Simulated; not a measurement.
# LuZr: the crystal squeezed far

One table from this session's results is given with a row withheld; the runs are named, their logs left out.

Method: DFT, PBE, PAW with the program's default frozen-core files, scalar-relativistic.

## The system as given

The structure is hexagonal, space group P-6m2 (No. 187). Conventional cell: a = 3.372 Å, b = 3.372 Å, c = 5.261 Å, α = 90.00°, β = 90.00°, γ = 120.00°. Lu (site symmetry -6m2) is surrounded by 6 Zr at 3.27 Å and 6 Lu at 3.37 Å. Around Zr (site symmetry -6m2) lie 6 Lu at 3.27 Å and 6 Zr at 3.37 Å.

Structure file:

```cif
data_structure
_symmetry_space_group_name_H-M 'P-6m2'
_symmetry_Int_Tables_number 187
_cell_length_a 3.3717
_cell_length_b 3.3717
_cell_length_c 5.2615
_cell_angle_alpha 90.000
_cell_angle_beta 90.000
_cell_angle_gamma 120.000
_cell_volume 51.80
loop_
_atom_site_label
_atom_site_type_symbol
_atom_site_symmetry_multiplicity
_atom_site_Wyckoff_symbol
_atom_site_fract_x
_atom_site_fract_y
_atom_site_fract_z
_atom_site_occupancy
Lu1 Lu 1 a 0.00000 0.00000 0.00000 1
Zr1 Zr 1 d 0.33333 0.66667 0.50000 1
```

The file gives the conventional cell by its symmetry; the runs use the cell typed in the input.

Whether this phase is the stable one at these pressures isn't tested.

Atoms are numbered in the order of the input: Lu1, Zr2.

Set-up of the first run:

The input, input.yaml:

```yaml
crystal:
  lattice:
    - [3.3717317774, 0.0, 0.0]
    - [-1.6858658887, 2.920005374, 0.0]
    - [0.0, 0.0, 5.26147191]
  atoms:
    - { symbol: Lu, position: [0.0, 0.0, 0.0] }
    - { symbol: Zr, position: [0.3333333333, 0.6666666667, 0.5] }
kpoints:
  mp_grid: { grid: [12, 12, 7] }
  band_path:
    path:
      - [0.0, 0.0, 0.0]
      - [0.5, 0.0, 0.0]
      - [0.3333333333, 0.3333333333, 0.0]
      - [0.0, 0.0, 0.0]
      - [0.0, 0.0, 0.5]
      - [0.5, 0.0, 0.5]
      - [0.3333333333, 0.3333333333, 0.5]
      - [0.0, 0.0, 0.5]
      - [0.5, 0.0, 0.5]
    npoints: 6
scf:
  occupations: { method: fermi_dirac, width: 0.05 }
hamiltonian:
  xc: pbe
  pseudopotentials: { kind: paw }
output:
  forces: true
  stress: true
  eigenvalues: true
  populations: true
  write_density: true
  write_potential: true
  elf: true
  volumetric_format: npy
```

Run with:

```sh
> dft run input.yaml --threads 1 --pin off --max-ram 2048MiB --backend cpu --events-out ev --progress --plain --runs-dir out
```

Steps of the session up to this table: Volume scaled by 1, PAW; Volume scaled by 0.85, PAW; Volume scaled by 0.8, PAW; Volume scaled by 0.65, PAW.

One table of the session follows, with a row left open; its other results are not shown here.

| method | volume over the first | volume (Å³/atom) | pressure (GPa) |
| --- | --- | --- | --- |
| PAW | 1 | 25.901 | -0.28 |
| PAW | 0.85 | 22.016 | 14.00 |
| PAW | 0.8 | ? | ? |
| PAW | 0.65 | 16.836 | 57.07 |

**Question.** Estimate the row for PAW, 0.8.

**Answer.** volume (Å³/atom): 20.721; pressure (GPa): 21.28. In the column «volume (Å³/atom)» it lies between PAW, 0.65 (16.836) and PAW, 0.85 (22.016).

Cost: 4 timed runs behind this (inputs of 2 atoms) took 18 to 26 s of wall time each, on one thread of AMD EPYC 7R43 (Zen 3). The hosts were shared with other jobs. The program was a development build.
